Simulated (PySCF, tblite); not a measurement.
# C₅H₁₂BrPSi: geometry, infrared bands and NMR shifts

What infrared bands and NMR shifts should C₅H₁₂BrPSi (`C=C(C)[C@@H](C)[Si@H](P)Br`) show?

Programs: tblite 0.8.0 and PySCF 2.14.0, with density-fitted response routines of our own. Each step states its level of theory. These are calculated values for one molecule in the gas phase, unless marked as measured. Atoms are numbered from 0 throughout.

## 1. Starting geometry

20 atoms, charge 0, multiplicity 1; geometry from: force field or distance geometry start.

Bonds of the start (Å): C0–C1 1.35, C1–C2 1.48, C1–C3 1.49, C3–C4 1.50, C3–Si5 1.85, Si5–P6 2.18, Si5–Br7 2.28, C0–H8 1.11, C0–H9 1.09, C2–H10 1.13, C2–H11 1.10, C2–H12 1.11, C3–H13 1.12, C4–H14 1.13, C4–H15 1.10, C4–H16 1.11, Si5–H17 1.49, P6–H18 1.47, P6–H19 1.48.

## 2. Geometry optimisation with GFN2-xTB

What the job is given:

```
{"job": {"kind": "relax", "xc": "GFN2-xTB", "basis": "xTB"}, "charge": 0, "multiplicity": 1}
C     -0.666300    -1.755900     0.546400
C     -1.110100    -0.585600     0.028700
C     -2.576000    -0.369400    -0.025500
C     -0.148100     0.445600    -0.449500
C     -0.245500     1.754700     0.276400
Si     1.577000    -0.186800    -0.675400
P      2.880200     0.012300     1.065300
Br     2.475700     1.085100    -2.336600
H     -1.413500    -2.495300     0.894300
H      0.397200    -1.973600     0.625800
H     -2.860200    -0.504300    -1.111500
H     -2.785100     0.675400     0.234000
H     -3.141100    -1.090400     0.601300
H     -0.494100     0.662500    -1.495100
H      0.277300     2.538300    -0.348500
H      0.122100     1.735400     1.315500
H     -1.302400     2.087200     0.289100
H      1.496300    -1.601000    -1.137900
H      4.007600     0.876900     0.688700
H      3.504000    -1.300500     1.321900
```

Started as:

```
> OMP_NUM_THREADS=1 python probes_run.py task.json out
```

This one command runs all jobs of the session in turn.

Log:

```text
step      E/eV     max force
  0    -684.01024    3.082
  1    -684.33536    2.150
  2    -684.50484    0.866
  3    -684.60352    0.937
  4    -684.73410    0.878
  5    -684.78028    0.499
  6    -684.80870    0.440
  7    -684.82397    0.382
  8    -684.83852    0.274
  9    -684.85016    0.250
 10    -684.85930    0.197
 11    -684.86645    0.204
 12    -684.87409    0.241
 13    -684.88234    0.298
 14    -684.89018    0.269
 15    -684.89611    0.222
 16    -684.90057    0.161
 17    -684.90441    0.190
 18    -684.90816    0.187
 19    -684.91240    0.198
 20    -684.91740    0.240
 21    -684.92266    0.203
 22    -684.92698    0.175
 23    -684.92979    0.136
 24    -684.93174    0.122
 25    -684.93394    0.131
 26    -684.93704    0.149
 27    -684.94079    0.168
 28    -684.94422    0.120
 29    -684.94674    0.123
 30    -684.94863    0.101
 31    -684.95030    0.098
 32    -684.95170    0.095
 33    -684.95264    0.069
 34    -684.95328    0.064
 35    -684.95392    0.085
 36    -684.95476    0.103
 37    -684.95572    0.084
 38    -684.95657    0.059
 39    -684.95725    0.070
 40    -684.95799    0.092
 41    -684.95903    0.117
 42    -684.96050    0.111
 43    -684.96232    0.101
 44    -684.96427    0.093
 45    -684.96609    0.092
 46    -684.96767    0.110
 47    -684.96904    0.089
 48    -684.97030    0.068
 49    -684.97167    0.082
 50    -684.97347    0.104
 51    -684.97567    0.126
 52    -684.97781    0.111
 53    -684.97939    0.088
 54    -684.98047    0.084
 55    -684.98148    0.086
 56    -684.98254    0.082
 57    -684.98340    0.077
 58    -684.98399    0.062
 59    -684.98448    0.078
 60    -684.98499    0.057
 61    -684.98569    0.051
 62    -684.98603    0.051
 63    -684.98648    0.054
 64    -684.98696    0.068
 65    -684.98788    0.086
 66    -684.98933    0.118
 67    -684.99126    0.124
 68    -684.99310    0.112
 69    -684.99451    0.087
 70    -684.99577    0.074
 71    -684.99708    0.093
 72    -684.99806    0.099
 73    -684.99885    0.080
 74    -684.99973    0.066
 75    -685.00109    0.081
 76    -685.00223    0.085
 77    -685.00358    0.082
 78    -685.00457    0.058
 79    -685.00568    0.067
 80    -685.00711    0.112
 81    -685.00836    0.098
 82    -685.01004    0.092
 83    -685.01122    0.083
 84    -685.01266    0.092
 85    -685.01392    0.109
 86    -685.01568    0.093
 87    -685.01690    0.070
 88    -685.01792    0.070
 89    -685.01894    0.077
 90    -685.02028    0.081
 91    -685.02177    0.153
 92    -685.02063    0.147
 93    -685.02366    0.077
 94    -685.02433    0.058
 95    -685.02588    0.084
 96    -685.02678    0.102
 97    -685.02933    0.118
 98    -685.03135    0.125
 99    -685.03361    0.105
100    -685.03563    0.109
101    -685.03770    0.151
102    -685.03931    0.118
103    -685.04003    0.134
104    -685.04140    0.075
105    -685.04235    0.079
106    -685.04404    0.098
107    -685.04535    0.111
108    -685.04656    0.092
109    -685.04787    0.067
110    -685.04874    0.065
111    -685.04934    0.057
112    -685.04975    0.058
113    -685.05012    0.069
114    -685.05050    0.036
115    -685.05084    0.039
116    -685.05105    0.038
117    -685.05122    0.037
118    -685.05139    0.031
119    -685.05158    0.026
120    -685.05178    0.035
121    -685.05198    0.044
122    -685.05223    0.044
123    -685.05251    0.046
124    -685.05287    0.057
125    -685.05337    0.063
126    -685.05401    0.058
127    -685.05464    0.065
128    -685.05484    0.060
129    -685.05524    0.032
130    -685.05538    0.034
131    -685.05564    0.025
132    -685.05585    0.028
133    -685.05605    0.027
134    -685.05623    0.032
135    -685.05646    0.042
136    -685.05677    0.041
137    -685.05715    0.042
138    -685.05749    0.034
139    -685.05774    0.037
140    -685.05797    0.040
141    -685.05825    0.050
142    -685.05860    0.042
143    -685.05898    0.029
144    -685.05917    0.029
145    -685.05941    0.028
146    -685.05959    0.029
147    -685.05971    0.021
148    -685.05978    0.024
149    -685.05985    0.022
150    -685.05994    0.025
151    -685.06003    0.019
152    -685.06013    0.022
153    -685.06023    0.023
154    -685.06037    0.026
155    -685.06057    0.032
156    -685.06074    0.034
157    -685.06089    0.023
158    -685.06103    0.030
159    -685.06121    0.032
160    -685.06144    0.047
161    -685.06168    0.046
162    -685.06186    0.028
163    -685.06198    0.022
164    -685.06207    0.025
165    -685.06214    0.022
166    -685.06220    0.015
167    -685.06226    0.018
168    -685.06230    0.016
169    -685.06234    0.018
170    -685.06240    0.017
171    -685.06245    0.014
172    -685.06250    0.014
173    -685.06256    0.016
174    -685.06262    0.018
175    -685.06267    0.014
176    -685.06270    0.011
177    -685.06272    0.009
```

Hardware: 1 thread of Arm Neoverse N1, shared host.

Step by step: (not every step is listed)

```csv
step,energy from step 0 (eV),largest force (eV/Å)
0,0.0000,3.0824
1,-0.3251,2.1505
2,-0.4946,0.8665
3,-0.5933,0.9366
4,-0.7239,0.8778
5,-0.7700,0.4992
6,-0.7985,0.4399
7,-0.8137,0.3816
8,-0.8283,0.2744
24,-0.9215,0.1216
40,-0.9478,0.0925
56,-0.9723,0.0816
72,-0.9878,0.0992
88,-1.0077,0.0700
104,-1.0312,0.0752
120,-1.0415,0.0355
136,-1.0465,0.0407
152,-1.0499,0.0222
168,-1.0521,0.0162
172,-1.0523,0.0139
173,-1.0523,0.0157
174,-1.0524,0.0175
175,-1.0524,0.0141
176,-1.0525,0.0107
177,-1.0525,0.0087
```

Distances of close pairs at the start and the end, largest changes first:

```csv
bond,before (Å),after (Å),change (Å)
P6–H19,1.476,1.384,-0.092
P6–H18,1.470,1.385,-0.085
C3–Si5,1.851,1.913,+0.062
Si5–P6,2.184,2.235,+0.051
C4–H14,1.130,1.089,-0.042
C2–H10,1.131,1.090,-0.040
Si5–Br7,2.277,2.237,-0.040
C0–H8,1.107,1.077,-0.030
```

The next job starts from the end point, and lists it.

## 3. Infrared spectrum with GFN2-xTB

What the job is given:

```
{"job": {"kind": "ir", "xc": "GFN2-xTB", "basis": "xTB"}, "charge": 0, "multiplicity": 1}
C     -0.786678    -0.863147     1.480241
C     -1.038044    -0.417678     0.258088
C     -2.047081    -1.068496    -0.637910
C     -0.306223     0.745765    -0.349793
C     -0.050939     1.894300     0.624897
Si     1.345860     0.071290    -1.039175
P      2.663645    -0.447032     0.689567
Br     2.333834     1.718593    -2.186036
H     -1.311767    -1.707848     1.893085
H     -0.062402    -0.396718     2.127264
H     -1.599309    -1.314132    -1.601081
H     -2.875098    -0.384126    -0.824959
H     -2.443576    -1.977169    -0.192046
H     -0.905575     1.131450    -1.180152
H      0.330280     2.763848     0.091720
H      0.678278     1.619686     1.387004
H     -0.975786     2.175907     1.125791
H      1.134066    -0.948979    -2.069777
H      3.730712    -0.846691    -0.097231
H      2.180654    -1.738142     0.807744
```

Log:

```text
mode    cm-1     km/mol
  1      21.9      1.39
  2      47.6      0.27
  3      78.3      3.98
  4      91.4     10.06
  5     127.2      3.82
  6     135.2      2.41
  7     142.3      4.72
  8     157.8      1.44
  9     220.5      0.28
 10     279.3      4.41
 11     289.2      4.09
 12     378.0     21.03
 13     408.4      7.79
 14     488.1      5.45
 15     497.1     25.23
 16     509.7     11.75
 17     585.3    192.73
 18     653.6    105.11
 19     667.7     89.79
 20     702.1      7.20
 21     709.3    118.90
 22     746.4     53.26
 23     851.5     35.57
 24     882.4     23.26
 25     958.7      2.29
 26    1004.0     12.43
 27    1012.6      9.37
 28    1041.4      2.50
 29    1083.2      4.70
 30    1102.1      0.79
 31    1136.1     10.96
 32    1188.6     13.51
 33    1240.7     30.14
 34    1328.4     18.90
 35    1400.3      5.13
 36    1414.1     10.65
 37    1428.1      3.49
 38    1481.6      3.92
 39    1487.3      4.21
 40    1498.5      4.45
 41    1503.4      3.69
 42    1716.9     21.74
 43    2222.2    217.44
 44    2309.6     69.64
 45    2385.5    126.31
 46    2932.4     33.36
 47    2993.2     27.98
 48    3000.8     30.19
 49    3008.2     31.56
 50    3018.9     38.81
 51    3026.3     19.37
 52    3043.4     27.15
 53    3099.8     16.18
 54    3122.2     61.26
```

Hardware: 1 thread of Arm Neoverse N1, shared host.

The strongest bands and the atoms that carry them (share of the mass-weighted mode):

```csv
cm⁻¹,km/mol,atoms
585,192.7,H17 78 %
654,105.1,"H17 41 %, H9 15 %, H8 14 %, C3 10 %"
668,89.8,"H17 31 %, H18 25 %"
709,118.9,"H19 29 %, H18 28 %, H17 23 %"
2222,217.4,H17 97 %
2310,69.6,"H18 50 %, H19 47 %"
2386,126.3,"H19 50 %, H18 47 %"
3122,61.3,"H8 62 %, H9 28 %"
```

## 4. NMR shieldings: PBE0/pcSseg-1

Same as in step 3 but for these lines:

```diff
@@ -1,2 +1,2 @@
-{"job": {"kind": "ir", "xc": "GFN2-xTB", "basis": "xTB"}, "charge": 0, "multiplicity": 1}
+{"job": {"kind": "nmr", "xc": "PBE0", "basis": "pcSseg-1"}, "charge": 0, "multiplicity": 1}
 C     -0.786678    -0.863147     1.480241
```

Level: GIAO PBE0/pcSseg-1 NMR shielding, non-relativistic, gas phase.

Log:

```text
coarse grid: 75720 points
cycle   1  E = -3401.6174712079  dE = -5.062e-01  |g| = 7.954e-01  |ddm| = 4.114e+00
cycle   2  E = -3401.6130812843  dE =  4.390e-03  |g| = 5.570e-01  |ddm| = 9.522e-01
cycle   3  E = -3401.6719281179  dE = -5.885e-02  |g| = 1.552e-01  |ddm| = 6.923e-01
cycle   4  E = -3401.6783353054  dE = -6.407e-03  |g| = 3.525e-02  |ddm| = 2.064e-01
cycle   5  E = -3401.6785586336  dE = -2.233e-04  |g| = 1.437e-02  |ddm| = 4.510e-02
cycle   6  E = -3401.6786109074  dE = -5.227e-05  |g| = 2.881e-03  |ddm| = 1.550e-02
cycle   7  E = -3401.6786127562  dE = -1.849e-06  |g| = 8.280e-04  |ddm| = 3.259e-03
final grid: 157432 points
cycle   8  E = -3401.6786149663  dE = -7.144e-08  |g| = 1.022e-03  |ddm| = 4.054e-03
cycle   9  E = -3401.6786147563  dE =  2.101e-07  |g| = 1.374e-03  |ddm| = 2.104e-03
cycle  10  E = -3401.6786152111  dE = -4.548e-07  |g| = 1.864e-04  |ddm| = 1.318e-03
cycle  11  E = -3401.6786152203  dE = -9.204e-09  |g| = 1.978e-05  |ddm| = 1.962e-04
cycle  12  E = -3401.6786152203  dE = -7.640e-11  |g| = 7.200e-06  |ddm| = 2.619e-05
converged SCF energy = -3401.6786152203

GIAO shielding tensors (ppm)
atom      isotropic    diamagn.    paramagn.     s11        s22        s33       span
  0 C       70.540     255.253    -184.713    -36.299     87.837    160.082    196.381
  1 C       31.042     263.667    -232.625    -86.245     20.683    158.686    244.931
  2 C      157.797     246.402     -88.605    135.770    150.609    187.013     51.243
  3 C      150.267     252.498    -102.231    133.158    146.501    171.141     37.984
  4 C      170.675     247.067     -76.392    157.662    169.574    184.787     27.125
  5 Si     330.919     879.049    -548.130    287.986    338.499    366.272     78.287
  6 P      617.168     967.895    -350.727    541.178    618.188    692.138    150.960
  7 Br    2668.724    3125.521    -456.796   2499.288   2648.001   2858.883    359.595
  8 H       26.515      31.874      -5.359     23.989     25.506     30.050      6.061
  9 H       26.735      33.996      -7.261     22.512     25.794     31.900      9.387
 10 H       29.850      30.542      -0.692     25.279     30.173     34.097      8.817
 11 H       29.681      29.118       0.564     25.805     27.672     35.567      9.762
 12 H       29.884      29.860       0.024     25.624     28.004     36.025     10.401
 13 H       29.818      34.115      -4.297     25.984     29.484     33.985      8.001
 14 H       30.117      29.887       0.230     24.117     30.262     35.973     11.855
 15 H       29.900      31.354      -1.454     25.607     29.906     34.187      8.581
 16 H       30.544      30.498       0.045     25.779     27.840     38.012     12.233
 17 H       25.710      29.799      -4.089     21.657     24.384     31.088      9.430
 18 H       30.558      29.054       1.504     24.380     28.239     39.056     14.676
 19 H       30.304      31.001      -0.696     23.611     28.387     38.915     15.304
```

Run time: 1.8 min. Hardware: 1 thread of Arm Neoverse N1, shared host; peak memory 1 GiB.

Shifts follow as δ = σ(reference) − σ, with reference shieldings (ppm) from runs at the same level and on the same kind of geometry: 1H TMS 31.72, 13C TMS 186.9, 29Si TMS 349.2, 31P H3PO4 318.4, 79Br HBr 2622. The references are single molecules in the gas phase, so shifts against H2O, NH3, PH3, H3PO4 or CFCl3 are not on the usual liquid scales and can be off by tens of ppm. Atoms listed in one row are averaged.

```csv
atoms,environment,σ (ppm),δ (ppm),δ scaled to CDCl3
C1,fully substituted alkene carbon,31.0,155.9,150.2
C0,terminal =CH2 carbon,70.5,116.4,111.7
C3,allylic sp3 CH bonded to Si,150.3,36.7,33.9
C2,allylic methyl carbon,157.8,29.1,26.5
C4,methyl carbon,170.7,16.3,13.9
H17,"hydrogen on a silicon bonded to C, Br, P",25.71,6.01,–
H8,hydrogen on a terminal =CH2 carbon,26.51,5.20,5.01
H9,hydrogen on a terminal =CH2 carbon,26.74,4.98,4.80
"H10, H11, H12",hydrogen on an allylic methyl carbon,29.81,1.91,1.91
H13,hydrogen on an allylic sp3 CH bonded to Si,29.82,1.90,1.90
"H14, H15, H16",hydrogen on a methyl carbon,30.19,1.53,1.55
"H18, H19",hydrogen on a phosphorus bonded to Si,30.43,1.29,–
Si5,"silicon bonded to C, Br, P, H",330.9,18.2,–
P6,"phosphorus bonded to Si, 2 H",617.2,-298.8,–
Br7,bromine bonded to Si,2669,-47,–
```

The scaled column applies a straight-line fit of computed shieldings to shifts measured in CDCl3, with any fitted terms for Cl, Br or S neighbours (root-mean-square error 0.16 ppm for H, 1.9 ppm for C).

The run also stored atomic charges by several schemes (e):

```csv
atoms,Mulliken,IAO,Hirshfeld,ESP fit
C0,-0.07,-0.36,-0.12,-0.65
C1,-0.43,0.03,0.02,0.42
C2,-0.14,-0.42,-0.12,-0.60
C3,-0.51,-0.37,-0.11,-0.11
C4,-0.20,-0.41,-0.12,-0.22
Si5,0.68,0.68,0.29,0.11
P6,-0.20,-0.09,0.00,-0.30
Br7,-0.38,-0.28,-0.12,-0.13
```

Mayer bond orders: C0–C1 1.94, C1–C2 1.06, C1–C3 0.97, C3–C4 1.05, C3–Si5 0.85, Si5–P6 1.04, Si5–Br7 0.90.

## 5. Results

| quantity | value |
| --- | --- |
| strongest single infrared mode (GFN2-xTB) | 2222 cm⁻¹, 217 km/mol |
| zero-point energy (GFN2-xTB) | 95.6 kcal/mol |
| 13C shifts against TMS (PBE0/pcSseg-1) | 155.9, 116.4, 36.7, 29.1, 16.3 ppm |
| 1H shifts against TMS (PBE0/pcSseg-1, means over atoms taken as alike) | 6.01, 5.20, 4.98, 1.91, 1.90, 1.53, 1.29 ppm |
| 29Si shifts against TMS (PBE0/pcSseg-1) | 18.2 ppm |
| 31P shifts against H3PO4 (PBE0/pcSseg-1) | -298.8 ppm |
| 79Br shifts against HBr (PBE0/pcSseg-1) | -47 ppm |

**Reading.** The optimisation took 177 steps and gained 1.052 eV; among the close pairs (by a distance rule), P6–H19 changed most, from 1.476 to 1.384 Å. All 54 modes are real, so the xTB geometry is a minimum. The strongest single mode, at 2222 cm⁻¹, moves mainly H17. GFN2-xTB is a fitted tight-binding method: band positions and strengths are rough. Its intensities can rank the bands wrongly. The most deshielded carbon is C1 (fully substituted alkene carbon), at 155.9 ppm: the olefinic region. At PBE0/pcSseg-1: Shielding is most anisotropic at Br7 (span 360 ppm, paramagnetic term -457 ppm). Spin-orbit coupling is left out, which matters for shieldings and couplings at and beside the heavy atoms.
